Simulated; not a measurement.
# HoNbTe3: what a guessed cell relaxes into

Where does this trial cell of HoNbTe3 go when cell and atoms are let free?

Computed with an electronic-structure code (DFT PBE, scalar-relativistic, plane waves, PAW; 4f electrons in the core of a trivalent norm-conserving potential, unless a step's input says otherwise).

**1. The system as given**

The structure is cubic, space group Pm-3m (No. 221). Conventional cell: a = 5.207 Å, b = 5.207 Å, c = 5.207 Å, α = 90.00°, β = 90.00°, γ = 90.00°. Around Ho (site symmetry m-3m) lie 12 Te at 3.68 Å. Nb (site symmetry m-3m) is surrounded by 6 Te at 2.60 Å. Te (site symmetry 4/mmm) has 2 Nb at 2.60 Å and 4 Ho at 3.68 Å as nearest neighbours.

Structure file:

```
CELL_PARAMETERS angstrom
5.20690 0.00000 0.00000
0.00000 5.20690 0.00000
0.00000 0.00000 5.20690
ATOMIC_POSITIONS crystal
Ho 0.00000 0.00000 0.00000
Nb 0.50000 0.50000 0.50000
Te 0.00000 0.50000 0.50000
Te 0.50000 0.00000 0.50000
Te 0.50000 0.50000 0.00000
```

A structure generator made this guess: species swapped into a database cell of DyBRh3 (Pm-3m, No. 221), with Ho on the Dy sites, Nb on the B sites and Te on the Rh sites. Lengths come from tabulated atomic sizes and are only a guess.

**2. Probe: one point on a coarse mesh**

Input file input.yaml:

```yaml
crystal:
  lattice:
    - [5.20689529, 0.0, 0.0]
    - [0.0, 5.20689529, 0.0]
    - [0.0, 0.0, 5.20689529]
  atoms:
    - { symbol: Ho, position: [0.0, 0.0, 0.0] }
    - { symbol: Nb, position: [0.5, 0.5, 0.5] }
    - { symbol: Te, position: [0.0, 0.5, 0.5] }
    - { symbol: Te, position: [0.5, 0.0, 0.5] }
    - { symbol: Te, position: [0.5, 0.5, 0.0] }
basis:
  ecutwfc: 690
kpoints:
  mp_grid: { grid: [4, 4, 4] }
hamiltonian:
  xc: pbe
  pseudopotentials:
    kind: paw
    paw: { Ho: "pseudopotentials/pbe/nc/lanthanide_3plus/Ho.nc.paw" }
scf:
  occupations: { method: gaussian, width: 0.1 }
  lower_state_search: "off"
output:
  forces: true
  stress: true
  eigenvalues: true
```

Started as:

```
$ dft run input.yaml --threads 1 --pin off --max-ram 2560MiB --backend cpu --events-out ev --progress --plain --runs-dir out
```

The log of the run, cut to the lines that bear on the results:

```text
Warning: RAYON_NUM_THREADS=1 ignored (pool sized by the plan → 1); use --threads N
Ho: read from a norm-conserving record beside PAW files; such a site has no one-centre terms, and under a hybrid no exact exchange with its core (scaled_semilocal), whatever hamiltonian.pseudopotentials.frozen_core_exchange says
[...]
Pseudopotentials: kind: paw
Pseudopotential: Ho, nc, valence charge 11, recommended cutoff 680.284656 eV (normal), <dir>
Pseudopotential: Nb, paw, valence charge 13, recommended cutoff 420 eV (normal), Nb.paw
Pseudopotential: Te, paw, valence charge 16, recommended cutoff 420 eV (normal), Te.paw
Functional definition: PBE
[...]
Crystal: 5 atoms, lattice volume = 141.168 Å³
Basis set: ecut = 690 eV, 5743 PW (Γ), exchange–correlation on 90×90×90 points (8 copies of the dense FFT grid, shifted against one another)
Bands: 44, of which v1, the nominal top of the filled ones, is band 36 counted from 1 (35 counted from 0)
Symmetry: 48 space group operations
Space group: Pm-3m (ITA 221), of the structure as read, at distance tolerance 5.2e-5 Å
k-points: 10 of 64
[...]
SCF iter   1: F=—  HF=-26693.727755 eV  |F-HF|=—  |Δ(HF+E_count)|=         —  Δρ=2.61e-2  dr2=1.20e0  ethr=3.10e-3  ⟨swp⟩=6.9  Hψ=1708  notcnv=0
[...]
SCF iter   8: F=-26693.364649 eV  HF=-26693.364649 eV  |F-HF|=1.39e-9  |Δ(HF+E_count)|=   1.51e-7  Δρ=3.04e-6  dr2=1.78e-8  ethr=1.39e-10  ⟨swp⟩=11.0  Hψ=2137  notcnv=0
[...]
SCF converged after 8 iterations
Free energy (F): -26693.364649 eV
[...]
E sigma→0 (E₀):  -26693.349496 eV
Entropy (-TS):   -0.030305 eV (-6.061 meV/atom)
Fermi energy:    11.940688 eV
[...]
--- Forces (eV/Å), atoms counted from 1 ---
  atom   1  Ho     0.00000000     0.00000000    -0.00000000
  atom   2  Nb     0.00000000     0.00000000     0.00000000
  atom   3  Te     0.00000000     0.00000000     0.00000000
  atom   4  Te     0.00000000    -0.00000000     0.00000000
  atom   5  Te     0.00000000    -0.00000000     0.00000000
[...]
--- Stress (GPa, compression-positive) ---
        8.627099       0.000000       0.000000
       -0.000000       8.627099       0.000000
        0.000000       0.000000       8.627099
  P = ⅓ Tr σ = 8.6271 GPa (86.271 kbar)
--- Band table (eV; the first three rows and the last of 10) ---
[...]
```

Run time: 8.2 s. Hardware: 1 thread of Arm Neoverse V1, shared host; peak memory 0.48 GiB.

From the probe: pressure 8.6 GPa, largest force 0.00 eV/Å, gap on this mesh none (metal). A cheap, loose relaxation comes first.

**3. Rough relaxation on the coarse mesh**

input.yaml, as its differences from that of step 2:

```diff
@@ -27 +27,6 @@
   eigenvalues: true
+relax:
+  adjacent_minimum: "off"
+  f_tol: 0.04
+  max_steps: 70
+  cell: { stress_tol: 0.4 }
```

Started as:

```
$ dft run input.yaml --threads 1 --pin off --max-ram 2560MiB --backend cpu --events-out ev --progress --plain --runs-dir out
```

The log of the run:

```text
Warning: RAYON_NUM_THREADS=1 ignored (pool sized by the plan → 1); use --threads N
Ho: read from a norm-conserving record beside PAW files; such a site has no one-centre terms, and under a hybrid no exact exchange with its core (scaled_semilocal), whatever hamiltonian.pseudopotentials.frozen_core_exchange says
Engine: dft, aarch64-unknown-linux-gnu
[... 5 set-up lines as earlier in the session ...]
  parameter kappa = 0.804
  parameter beta = 0.06672455060314922
  exchange = pbe_x(kappa = kappa, mu = beta*pi^2/3)
  correlation = pbe_c(beta = beta)
Crystal: 5 atoms, lattice volume = 141.168 Å³
Basis set: ecut = 690 eV, 5743 PW (Γ), exchange–correlation on 90×90×90 points (8 copies of the dense FFT grid, shifted against one another)
Bands: 44, of which v1, the nominal top of the filled ones, is band 36 counted from 1 (35 counted from 0)
[... 2 set-up lines as earlier in the session ...]
k-points: 10 of 64
Non-local potential: Ho, projectors of the file, l = 0: 2, l = 1: 2, l = 2: 2, l = 3: 1
Non-local potential: Nb, projectors of the file, l = 0: 3, l = 1: 2, l = 2: 2, l = 3: 1
Non-local potential: Te, projectors of the file, l = 0: 2, l = 1: 2, l = 2: 2, l = 3: 2
PAW form: soft (Blöchl's): semilocal exchange-correlation on the pseudo side does not see the compensation charge
PAW one-centre angular grid: Nb, 590 points (default); XC on 64 Gauss nodes
PAW one-centre angular grid: Te, 590 points (default); XC on 64 Gauss nodes
Initial density: superposition of atomic densities (chi_scale 0.1, normalization cell, long waves kept (reshape's long-wave potential 0.00 eV rms))
Initial wavefunctions: pseudopotential atomic-orbital guess
Functional: x = pbe(κ = 0.804, μ = 0.2195149727645171), c = pbe(β = 0.06672455060314922)
SCF iter   1: F=—  HF=-26693.727755 eV  |F-HF|=—  |Δ(HF+E_count)|=         —  Δρ=2.61e-2  dr2=1.20e0  ethr=3.10e-3  ⟨swp⟩=6.9  Hψ=1708  notcnv=0
preconditioner: auto → Kerker (q_TF=auto, 2.439 Å⁻¹)  [metal: Δε(μ)=0.037 eV  Ē_g=6.513 eV  σ=0.100 eV  W_gap=0.21  n_scr=32 (ndim 8)  ℏωp=15.9 eV  f_vac=0.000  D(μ)=7.58/eV (n_scr^D=80)]
SCF iter   2: F=—  HF=-26693.494257 eV  |F-HF|=—  |Δ(HF+E_count)|=   2.33e-1  Δρ=1.57e-2  dr2=4.48e-1  ethr=1.67e-3  ⟨swp⟩=2.7  Hψ=677  notcnv=0  defer=12
preconditioner: auto → Resta (q_TF=auto, 2.439 Å⁻¹)  ε∞=6.9  [insulator: Δε(μ)=0.149 eV  Ē_g=6.566 eV  σ=0.100 eV  W_gap=0.66  n_scr=32 (ndim 8)  ℏωp=15.9 eV  f_vac=0.000  D(μ)=6.43/eV (n_scr^D=56)  ε∞_Penn≈6.9]
SCF iter   3: F=—  HF=-26693.365295 eV  |F-HF|=—  |Δ(HF+E_count)|=   1.29e-1  Δρ=2.16e-3  dr2=6.66e-3  ethr=6.22e-4  ⟨swp⟩=2.4  Hψ=804  notcnv=0  defer=15
SCF iter   4: F=—  HF=-26693.364548 eV  |F-HF|=—  |Δ(HF+E_count)|=   7.47e-4  Δρ=7.28e-4  dr2=1.01e-3  ethr=9.26e-6  ⟨swp⟩=2.1  Hψ=795  notcnv=0  defer=15
SCF iter   5: F=—  HF=-26693.364692 eV  |F-HF|=—  |Δ(HF+E_count)|=   1.44e-4  Δρ=1.57e-4  dr2=5.72e-5  ethr=1.40e-6  ⟨swp⟩=2.2  Hψ=669  notcnv=0  defer=15
SCF iter   6: F=—  HF=-26693.364647 eV  |F-HF|=—  |Δ(HF+E_count)|=   4.50e-5  Δρ=5.12e-5  dr2=6.36e-6  ethr=7.94e-8  ⟨swp⟩=2.0  Hψ=731  notcnv=0  defer=15
SCF iter   7: F=—  HF=-26693.364649 eV  |F-HF|=—  |Δ(HF+E_count)|=   1.94e-6  Δρ=1.26e-5  dr2=3.19e-7  ethr=8.83e-9  ⟨swp⟩=2.0  Hψ=688  notcnv=0  defer=15
SCF iter   8: F=-26693.364649 eV  HF=-26693.364649 eV  |F-HF|=1.39e-9  |Δ(HF+E_count)|=   1.51e-7  Δρ=3.04e-6  dr2=1.78e-8  ethr=1.39e-10  ⟨swp⟩=11.0  Hψ=2137  notcnv=0
SCF 1 converged in 8 iterations: F = -26693.364649 eV  dr2 = 1.78e-8
relax step   1: F+E_penalty+E_count = -26693.36464896 eV  Δ(F+E_penalty+E_count) = +0.000e0 eV  max|allowed force component| = 2.656e-29 eV/Å  Δτ_max = 0.0000 Å  P = +8.627 GPa  Ω = 141.168 Å³  (8 SCF iters, dr2 threshold 1.00e-7 eV, accepted)
Crystal: 5 atoms, lattice volume = 162.837 Å³
Basis set: ecut = 690 eV, 6667 PW (Γ), exchange–correlation on 90×90×90 points (8 copies of the dense FFT grid, shifted against one another)
Initial density: handed on by an earlier stage of this run
Initial wavefunctions: those handed on with the density
iter 1 solved again at ethr=1.01e-3 eV; its pass at ethr=3.10e-3 eV (dr2=7.28e-1 eV) is discarded
SCF iter   1: F=—  HF=-26693.876945 eV  |F-HF|=—  |Δ(HF+E_count)|=         —  Δρ=1.23e-2  dr2=7.33e-1  ethr=1.01e-3  ⟨swp⟩=1.6  Hψ=2424  notcnv=0
preconditioner: auto → Kerker (q_TF=auto, 2.381 Å⁻¹)  [metal: Δε(μ)=0.017 eV  Ē_g=6.059 eV  σ=0.100 eV  W_gap=0.09  n_scr=32 (ndim 8)  ℏωp=14.8 eV  f_vac=0.000  D(μ)=8.73/eV (n_scr^D=80)]
SCF iter   2: F=—  HF=-26693.794071 eV  |F-HF|=—  |Δ(HF+E_count)|=   8.29e-2  Δρ=6.49e-3  dr2=2.10e-1  ethr=1.01e-3  ⟨swp⟩=2.2  Hψ=506  notcnv=0
SCF iter   3: F=—  HF=-26693.759296 eV  |F-HF|=—  |Δ(HF+E_count)|=   3.48e-2  Δρ=1.11e-3  dr2=2.39e-3  ethr=2.91e-4  ⟨swp⟩=2.8  Hψ=715  notcnv=0
SCF iter   4: F=—  HF=-26693.759120 eV  |F-HF|=—  |Δ(HF+E_count)|=   1.75e-4  Δρ=3.70e-4  dr2=6.94e-4  ethr=3.32e-6  ⟨swp⟩=2.1  Hψ=837  notcnv=0
SCF iter   5: F=—  HF=-26693.759069 eV  |F-HF|=—  |Δ(HF+E_count)|=   5.09e-5  Δρ=1.45e-4  dr2=6.61e-5  ethr=9.63e-7  ⟨swp⟩=2.0  Hψ=525  notcnv=0
SCF iter   6: F=—  HF=-26693.759020 eV  |F-HF|=—  |Δ(HF+E_count)|=   4.99e-5  Δρ=3.31e-5  dr2=3.71e-6  ethr=9.18e-8  ⟨swp⟩=2.0  Hψ=693  notcnv=0
SCF iter   7: F=-26693.759021 eV  HF=-26693.759021 eV  |F-HF|=7.60e-8  |Δ(HF+E_count)|=   1.26e-6  Δρ=1.06e-5  dr2=2.79e-7  ethr=6.94e-10  ⟨swp⟩=9.0  Hψ=2155  notcnv=0
the search or the solves at the SCF's close seem to have found levels that the self-consistency loop had missed (the run counts 1). By its estimate they hold under 1e-12 electrons; where the run keeps them, the occupations were computed again with them
SCF 2 converged in 7 iterations: F = -26693.759021 eV  dr2 = 2.79e-7
relax step   2: F+E_penalty+E_count = -26693.75902084 eV  Δ(F+E_penalty+E_count) = -3.944e-1 eV  max|allowed force component| = 9.493e-30 eV/Å  Δτ_max = 0.0000 Å  P = -1.521 GPa  Ω = 162.837 Å³  energy of the carried Pulay correction = -2.067e-4 eV  (7 SCF iters, dr2 threshold 5.00e-7 eV, accepted)
Crystal: 5 atoms, lattice volume = 159.176 Å³
Basis set: ecut = 690 eV, 6619 PW (Γ), exchange–correlation on 90×90×90 points (8 copies of the dense FFT grid, shifted against one another)
iter 1 solved again at ethr=2.21e-5 eV; its pass at ethr=3.10e-3 eV (dr2=1.59e-2 eV) is discarded
SCF iter   1: F=—  HF=-26693.782483 eV  |F-HF|=—  |Δ(HF+E_count)|=         —  Δρ=1.88e-3  dr2=1.59e-2  ethr=2.21e-5  ⟨swp⟩=1.6  Hψ=2343  notcnv=0
preconditioner: auto → Kerker (q_TF=auto, 2.390 Å⁻¹)  [metal: Δε(μ)=0.023 eV  Ē_g=5.985 eV  σ=0.100 eV  W_gap=0.13  n_scr=32 (ndim 8)  ℏωp=15.0 eV  f_vac=0.000  D(μ)=9.12/eV (n_scr^D=80)]
SCF iter   2: F=—  HF=-26693.780772 eV  |F-HF|=—  |Δ(HF+E_count)|=   1.71e-3  Δρ=9.47e-4  dr2=4.19e-3  ethr=2.21e-5  ⟨swp⟩=1.5  Hψ=474  notcnv=0
SCF iter   3: F=—  HF=-26693.780164 eV  |F-HF|=—  |Δ(HF+E_count)|=   6.08e-4  Δρ=1.30e-4  dr2=2.73e-5  ethr=5.82e-6  ⟨swp⟩=2.0  Hψ=575  notcnv=0
SCF iter   4: F=—  HF=-26693.780099 eV  |F-HF|=—  |Δ(HF+E_count)|=   6.52e-5  Δρ=3.72e-5  dr2=5.02e-6  ethr=3.80e-8  ⟨swp⟩=2.6  Hψ=839  notcnv=0
iter 5 did not close the SCF: its close was put off for the readings that it lacked (scf_convergence_deferred on its scf_iter line)
SCF iter   5: F=-26693.780099 eV  HF=-26693.780099 eV  |F-HF|=6.85e-8  |Δ(HF+E_count)|=   3.65e-8  Δρ=1.17e-5  dr2=4.27e-7  ethr=6.97e-9  ⟨swp⟩=2.0  Hψ=579  notcnv=0
SCF iter   6: F=-26693.780099 eV  HF=-26693.780099 eV  |F-HF|=1.40e-8  |Δ(HF+E_count)|=   9.65e-9  Δρ=4.97e-6  dr2=6.11e-8  ethr=5.92e-10  ⟨swp⟩=5.2  Hψ=2256  notcnv=0
SCF 3 converged in 6 iterations: F = -26693.780099 eV  dr2 = 6.11e-8
relax step   3: F+E_penalty+E_count = -26693.78009909 eV  Δ(F+E_penalty+E_count) = -2.108e-2 eV  max|allowed force component| = 3.324e-29 eV/Å  Δτ_max = 0.0000 Å  P = -0.295 GPa  Ω = 159.176 Å³  energy of the carried Pulay correction = -1.739e-4 eV  (6 SCF iters, dr2 threshold 5.00e-7 eV, accepted)
Basis set: ecut = 690 eV, 6619 PW (Γ), exchange–correlation on 96×96×96 points (8 copies of the dense FFT grid, shifted against one another)
Initial wavefunctions: pseudopotential atomic-orbital guess (no wavefunctions were taken with the density)
iter 1 solved again at ethr=2.68e-7 eV; its pass at ethr=3.10e-3 eV (dr2=1.93e-4 eV) is discarded
SCF iter   1: F=—  HF=-26693.780541 eV  |F-HF|=—  |Δ(HF+E_count)|=         —  Δρ=1.09e-4  dr2=7.78e-7  ethr=2.68e-7  ⟨swp⟩=4.0  Hψ=3145  notcnv=0
preconditioner: auto → Kerker (q_TF=auto, 2.390 Å⁻¹)  [metal: Δε(μ)=0.058 eV  Ē_g=6.005 eV  σ=0.100 eV  W_gap=0.32  n_scr=32 (ndim 8)  ℏωp=15.0 eV  f_vac=0.000  D(μ)=8.94/eV (n_scr^D=80)]
SCF iter   2: F=—  HF=-26693.780790 eV  |F-HF|=—  |Δ(HF+E_count)|=   2.50e-4  Δρ=5.56e-5  dr2=2.21e-7  ethr=1.08e-9  ⟨swp⟩=2.3  Hψ=812  notcnv=0
SCF iter   3: F=—  HF=-26693.780832 eV  |F-HF|=—  |Δ(HF+E_count)|=   4.15e-5  Δρ=1.81e-6  dr2=7.50e-9  ethr=3.07e-10  ⟨swp⟩=2.8  Hψ=805  notcnv=0
iter 4 did not close the SCF: its close was put off for the readings that it lacked (scf_convergence_deferred on its scf_iter line)
SCF iter   4: F=-26693.780832 eV  HF=-26693.780832 eV  |F-HF|=1.30e-9  |Δ(HF+E_count)|=   7.55e-9  Δρ=8.54e-7  dr2=2.39e-9  ethr=1.04e-11  ⟨swp⟩=2.1  Hψ=622  notcnv=0
iter 5 did not close the SCF: its close was put off for the readings that it lacked (scf_convergence_deferred on its scf_iter line)
SCF iter   5: F=-26693.780832 eV  HF=-26693.780832 eV  |F-HF|=2.18e-11  |Δ(HF+E_count)|=   1.59e-9  Δρ=2.23e-7  dr2=9.72e-11  ethr=3.32e-12  ⟨swp⟩=2.0  Hψ=583  notcnv=0
SCF iter   6: F=-26693.780832 eV  HF=-26693.780832 eV  |F-HF|=0.00e0  |Δ(HF+E_count)|=  3.64e-12  Δρ=7.09e-8  dr2=5.65e-12  ethr=1.00e-12  ⟨swp⟩=3.4  Hψ=1588  notcnv=0
SCF 4 converged in 6 iterations: F = -26693.780832 eV  dr2 = 5.65e-12
relax step   4: F+E_penalty+E_count = -26693.78083191 eV  Δ(F+E_penalty+E_count) = -7.328e-4 eV  max|allowed force component| = 3.765e-29 eV/Å  Δτ_max = 0.0000 Å  P = -0.282 GPa  Ω = 159.176 Å³  stress off target by 2.82e-1 GPa  SCF on the basis re-selected at this cell (its energy is not comparable with the rows above)  (6 SCF iters)
basis re-selected at this cell: Δ(F+E_penalty+E_count) = -7.328e-4 eV, ΔP = +0.013 GPa vs the last step (what re-selecting the basis moved, of the pressure what is left beyond the Pulay correction that the steps carried, after the strain that the cell walked since its last selection, with what the two solves' SCF thresholds leave and, on support functions, any second-order correction that the steps lacked; it is no measure of the basis error at this ecutwfc). The dense FFT grid was sized anew with the basis: this SCF ran on 48×48×48 points, the steps before it on 45×45×45, so part of this shift can come from that change (see relax.cell in the input reference). This SCF's stress stands 2.82e-1 GPa from its target on what of the cell is left free (relax.cell.stress_tol is 4.00e-1 GPa) and its largest allowed force component is 3.77e-29 eV/Å (relax.f_tol is 4.00e-2 eV/Å): within both
SCF converged after 6 iterations
Free energy (F): -26693.780832 eV
Harris-Foulkes:  -26693.780832 eV  (|F-HF|=0.00e0)
Internal energy: -26693.736150 eV  (E = F + TS)
E sigma→0 (E₀):  -26693.758491 eV
Entropy (-TS):   -0.044682 eV (-8.936 meV/atom)
Fermi energy:    10.129399 eV
--- Per-component energies (eV) ---
  E_band       = -1075.734579
  E_kinetic    = 1224.851217
  E_local      = -5983.602846  (includes V_loc(G=0)·N_el)
  E_nonlocal   = -794.910354
  E_hartree    = 3226.519167
  E_xc         = -846.845920
  E_vxc        = -725.292590  (∫ρ·V_xc dr)
  E_paw        = -17062.117578  (= ΣΔE_a)
  E_vpaw       = -1249.818279  (= ΣTr[D̂ρ^β])
  E_aug_tail   = 0.000139  (compensation charges beyond the density's cutoff)
  E_ewald      = -6457.629974
  E_smearing   = -0.044682  (= −TS)
  E_closure    = -0.000000  (closes the sum)
  Σ components = -26693.780832   (vs F -26693.780832, Δ=0.00e0)
--- Forces (eV/Å), atoms counted from 1 ---
  atom   1  Ho    -0.00000000    -0.00000000    -0.00000000
  atom   2  Nb    -0.00000000     0.00000000     0.00000000
  atom   3  Te     0.00000000     0.00000000     0.00000000
  atom   4  Te     0.00000000     0.00000000     0.00000000
  atom   5  Te     0.00000000    -0.00000000     0.00000000
  max |Σ_I F_I| component: 7.28e-29 eV/Å
--- Stress (GPa, compression-positive) ---
       -0.282060       0.000000      -0.000000
        0.000000      -0.282060      -0.000000
       -0.000000      -0.000000      -0.282060
  P = ⅓ Tr σ = -0.2821 GPa (-2.821 kbar)
--- Band table (eV; the first three rows and the last of 10) ---
  k-point 0: bands = ["-45.6520", "-41.7745", "-26.9335", "-26.9335", "-26.9322", "-26.9176", "-26.9176", "-26.9165", "-26.9165", "-26.9165", "-26.9123", "-26.9054", "-26.9054", "-26.9054", "-26.8938", "-26.8938", "-26.8938", "-21.7900", "-21.7900", "-21.7900", "-16.3955", "-16.3955", "-16.3955", "-2.4804", "-0.9583", "-0.9583", "5.8067", "5.8067", "5.8067", "8.4549", "8.4549", "8.4549", "8.8419", "8.8419", "8.8419", "9.2921", "9.4490", "9.4490", "9.4490", "10.0300", "10.0300", "11.0366", "11.0366", "11.0366"]
  k-point 1: bands = ["-45.6518", "-41.7745", "-26.9416", "-26.9335", "-26.9326", "-26.9176", "-26.9169", "-26.9165", "-26.9165", "-26.9165", "-26.9130", "-26.9055", "-26.9038", "-26.9038", "-26.8956", "-26.8956", "-26.8938", "-21.7893", "-21.7893", "-21.7778", "-16.3964", "-16.3953", "-16.3953", "-2.2788", "-1.0408", "-0.9401", "5.4648", "5.9346", "5.9346", "7.3823", "7.3823", "7.5871", "7.7909", "8.9152", "9.0498", "9.0498", "10.3605", "10.3605", "10.4395", "10.4902", "10.6445", "10.8978", "11.5031", "11.5255"]
  k-point 2: bands = ["-45.6516", "-41.7745", "-26.9500", "-26.9335", "-26.9326", "-26.9175", "-26.9165", "-26.9165", "-26.9164", "-26.9158", "-26.9140", "-26.9055", "-26.9001", "-26.9001", "-26.8996", "-26.8996", "-26.8938", "-21.7886", "-21.7886", "-21.7656", "-16.3974", "-16.3952", "-16.3952", "-2.0059", "-1.1959", "-0.9215", "5.3438", "6.2127", "6.2127", "6.4652", "6.6896", "6.6896", "7.3795", "8.9550", "8.9550", "8.9984", "10.7508", "10.8066", "11.0456", "11.0740", "11.0740", "11.5095", "12.0566", "12.2394"]
  k-point 9: bands = ["-45.6509", "-41.7745", "-26.9510", "-26.9510", "-26.9510", "-26.9182", "-26.9165", "-26.9165", "-26.9165", "-26.9155", "-26.9155", "-26.9007", "-26.9007", "-26.9007", "-26.8978", "-26.8978", "-26.8978", "-21.7629", "-21.7629", "-21.7629", "-16.3969", "-16.3969", "-16.3969", "-1.0629", "-1.0629", "-1.0629", "3.9456", "5.1896", "5.1896", "5.1896", "5.8957", "5.8957", "9.1061", "10.0874", "10.0874", "10.0874", "10.8421", "10.8421", "10.8421", "11.0423", "11.0423", "11.0423", "11.2899", "11.2899"]
--- Relaxed structure (3 steps of the walk, 3 accepted, 1 SCFs on fresh bases) ---
  F+E_penalty+E_count = -26693.78083191 eV   max|allowed force component| = 3.765e-29 eV/Å   (the final SCF, on the basis selected at the relaxed cell)
  cell:  # Å, volume = 159.1762 Å³
    - [5.419502431228409, 5.175936725540696e-34, -1.2839532962581571e-33]
    - [2.6080301330243816e-34, 5.419502431228409, 5.135813185032629e-34]
    - [-1.2839532962581571e-33, 5.135813185032629e-34, 5.419502431228409]
  atoms:
    - { symbol: Ho, position: [8.692195861901599e-35, 1.6336396478039322e-35, 9.247016874385882e-37] }
    - { symbol: Nb, position: [0.49999999999999994, 0.49999999999999994, 0.49999999999999994] }
    - { symbol: Te, position: [-3.0206921789503295e-35, 0.49999999999999994, 0.49999999999999994] }
    - { symbol: Te, position: [0.49999999999999994, -5.2399762288181594e-36, 0.49999999999999994] }
    - { symbol: Te, position: [0.49999999999999994, 0.49999999999999994, -2.157637270682854e-36] }
```

Wall time 38 s (1 thread of Arm Neoverse V1, shared host); peak memory 0.52 GiB.

Step by step:

| step | E - E(step 1) (eV/cell) | largest force component (eV/Å) | pressure (GPa) | volume (Å³) |
| --- | --- | --- | --- | --- |
| 1 | 0.0000 | 0.0000 | 8.63 | 141.17 |
| 2 | -0.3944 | 0.0000 | -1.52 | 162.84 |
| 3 | -0.4155 | 0.0000 | -0.30 | 159.18 |
| 4 | -0.4162 | 0.0000 | -0.28 | 159.18 |

Step 1 is the start. Step 4 repeats the geometry before it on a plane-wave basis chosen anew for that cell, so its energy need not be comparable with the rows above.

|  | before | after | change |
| --- | --- | --- | --- |
| a (Å) | 5.207 | 5.420 | +4.1 % |
| b (Å) | 5.207 | 5.420 | +4.1 % |
| c (Å) | 5.207 | 5.420 | +4.1 % |
| volume (Å³/atom) | 28.23 | 31.84 | +12.8 % |
| shortest distance (Å) | 2.603 | 2.710 | +4.1 % |
| space group (0.01 Å) | Pm-3m | Pm-3m | same |

Forces and stress were held to the start's 48 operations: a distortion of lower symmetry was not tested.

(Part 1 of 2 ends here.)
